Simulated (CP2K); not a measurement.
# InNH4S (SMILES [NH2][InH][SH]): GFN1-xTB

Aim: the vertical electron affinity of InNH4S at GFN1-xTB, from 2 runs. 

The results are computed with CP2K 2026.2.

3 further runs of the same task are left out: 1 that didn't finish, 2 set aside as unsound or not needed.

**1. The structure to begin with**

InNH4S: 7 atoms, total charge 0, spin state singlet. As SMILES, `[NH2][InH][SH]`. Geometry: a GFN2-xTB relaxation, a rough one for these elements and not checked as a minimum. This is one conformer, not always the lowest.

Bond lengths: N1–In2 2.054 Å, In2–S3 2.402 Å, N1–H4 1.017 Å, N1–H5 1.014 Å, In2–H6 1.727 Å, S3–H7 1.328 Å. Angles: N1–In2–S3 109.6°, N1–In2–H6 124.6°, S3–In2–H6 125.5°, In2–N1–H4 111.5°, In2–N1–H5 114.8°, In2–S3–H7 87.3°, H4–N1–H5 106.3°.

**2. The energy at GFN1-xTB**

calc.inp reads:

```
&global
   project_name calc
   run_type ENERGY
   print_level MEDIUM
&end global

&force_eval
   method Quickstep
   &dft
      &qs
         method XTB
         eps_default 1.0E-10
         &xtb
            gfn_type 1
            check_atomic_charges F
         &end xtb
      &end qs
      &poisson
         periodic NONE
         poisson_solver ANALYTIC
      &end poisson
      &scf
         scf_guess ATOMIC
         eps_scf 1.0E-07
         max_scf 150
         added_mos 2
         &diagonalization
            algorithm STANDARD
         &end diagonalization
         &mixing
            method DIRECT_P_MIXING
            alpha 0.4
         &end mixing
      &end scf
      &print
         &moments
            periodic F
            reference COM
            max_moment 1
         &end moments
         &mo ON
            energies T
            occupation_numbers T
            ndigits 6
            &each
               qs_scf 0
            &end each
            add_last NUMERIC
         &end mo
         &hirshfeld OFF
         &end hirshfeld
      &end print
   &end dft
   &subsys
      &cell
         abc 10.9 11.8 11
         periodic NONE
      &end cell
      &coord
         N      4.659615     5.959480     4.315095
         In     5.525355     6.313770     6.143435
         S      6.880395     4.431940     6.770265
         H      4.133305     5.089460     4.314495
         H      4.019605     6.680480     3.999815
         H      5.426745     7.809470     7.000185
         H      6.729645     3.990530     5.526885
      &end coord
   &end subsys
&end force_eval
```

Command:

```console
$ OMP_NUM_THREADS=1 cp2k.psmp -i calc.inp > calc.out 2>&1
```

Output:

```text
CP2K| version string:                                       CP2K version 2026.2
[...]
 GLOBAL| Method name                                                        CP2K
[...]
 GLOBAL| Run type                                                         ENERGY
[...]
                             - Atoms:                                          7
[...]
                             - Spherical basis functions:                     30
[...]
 Number of electrons:                                                         18
[...]
     1 P_Mix/Diag. 0.40E+00    0.0     0.90198354       -10.4946857421 -1.05E+01
[...]
    16 DIIS/Diag.  0.15E-06    0.0     0.00000008       -10.5813452320 -3.91E-14
  *** SCF run converged in    16 steps ***
[...]
 TB_DIPOLE| Moment [Debye]         -1.02670230       0.65419256       0.16122944
 TB_DIPOLE| Derivative [a.u.]       0.00000000       0.00000000       0.00000000
[...]
 ENERGY| Total FORCE_EVAL ( QS ) energy [hartree]            -10.581345232045914
[...]
```

Wall time 0.89 s (1 thread of Intel Xeon 6975P-C (Granite Rapids), shared host); peak memory 0.19 GiB.

**3. The doublet anion, same level**

calc.inp reads:

```
&GLOBAL
 PROJECT_NAME calc
 RUN_TYPE ENERGY
 PRINT_LEVEL MEDIUM
&END GLOBAL

&FORCE_EVAL
 METHOD QUICKSTEP
 &DFT
  CHARGE -1
  MULTIPLICITY 2
  LSD T
  ! Quickstep
  &QS
   METHOD XTB
   EPS_DEFAULT 1.0E-10
   &XTB
    GFN_TYPE 1
    CHECK_ATOMIC_CHARGES F
   &END XTB
  &END QS
  &POISSON
   PERIODIC NONE
   POISSON_SOLVER ANALYTIC
  &END POISSON
  ! self-consistent field
  &SCF
   SCF_GUESS ATOMIC
   EPS_SCF 1.0E-07
   MAX_SCF 150
   &DIAGONALIZATION
    ALGORITHM STANDARD
   &END DIAGONALIZATION
   &MIXING
    METHOD BROYDEN_MIXING
    ALPHA 0.2
    NBUFFER 8
   &END MIXING
  &END SCF
  ! extra output
  &PRINT
   &MOMENTS
    PERIODIC F
    REFERENCE COM
    MAX_MOMENT 1
   &END MOMENTS
   &MO ON
    ENERGIES T
    OCCUPATION_NUMBERS T
    NDIGITS 6
    &EACH
     QS_SCF 0
    &END EACH
    ADD_LAST NUMERIC
   &END MO
   &HIRSHFELD OFF
   &END HIRSHFELD
  &END PRINT
 &END DFT
 ! atoms, cell and kinds
 &SUBSYS
  &CELL
   ABC [angstrom] 10.9 11.8 11
   PERIODIC NONE
  &END CELL
  &COORD
   N      4.659615     5.959480     4.315095
   In     5.525355     6.313770     6.143435
   S      6.880395     4.431940     6.770265
   H      4.133305     5.089460     4.314495
   H      4.019605     6.680480     3.999815
   H      5.426745     7.809470     7.000185
   H      6.729645     3.990530     5.526885
  &END COORD
 &END SUBSYS
&END FORCE_EVAL
```

Command:

```console
$ OMP_NUM_THREADS=1 cp2k.psmp -i calc.inp > calc.out 2>&1
```

Output:

```text
CP2K| version string:                                       CP2K version 2026.2
[...]
 GLOBAL| Method name                                                        CP2K
[...]
 GLOBAL| Run type                                                         ENERGY
[...]
                             - Atoms:                                          7
[...]
                             - Spherical basis functions:                     30
[...]
 Number of electrons:                                                         10
[...]
     1 NoMix/Diag. 0.20E+00    0.0     0.54525280       -10.5837995460 -1.06E+01
[...]
    49 Broy./Diag. 0.20E+00    0.0     7.7886E-09       -10.6879520298  9.09E-09
  *** SCF run converged in    49 steps ***
[...]
 TB_DIPOLE| Moment [Debye]         -0.00768031      -0.56013251       0.70291841
 TB_DIPOLE| Derivative [a.u.]       0.00000000       0.00000000       0.00000000
[...]
 ENERGY| Total FORCE_EVAL ( QS ) energy [hartree]            -10.687952029849919
[...]
```

Run time: 0.97 s. Hardware: 1 thread of Intel Xeon 6975P-C (Granite Rapids), shared host; peak memory 0.19 GiB.

**4. Summary of results**

At GFN1-xTB:

| quantity | value |
| --- | --- |
| singlet InNH4S: total energy | -10.58135 Eh |
| singlet InNH4S: dipole moment (from atomic charges alone) | 1.23 D |
| singlet InNH4S: HOMO energy | -10.04 eV |
| singlet InNH4S: LUMO energy | -5.48 eV |
| singlet InNH4S: HOMO–LUMO gap | 4.55 eV |
| singlet InNH4S: dispersion energy | -5.01 kJ/mol |
| doublet anion: total energy | -10.68795 Eh |
| doublet anion: HOMO energy (highest over α and β) | -0.51 eV |
| doublet anion: dispersion energy | -5.01 kJ/mol |
| vertical electron affinity (to the doublet anion) | 2.901 eV |

**Reading.** At fixed nuclei the extra electron is bound by 2.90 eV (280 kJ/mol). A minimal valence basis can't be trusted even for the sign of an electron affinity. No empirical shift is applied, and without it xTB methods put this difference several eV too high. The dipole (singlet InNH4S) comes from point charges on the atoms alone, without atomic dipoles, so it is partial.
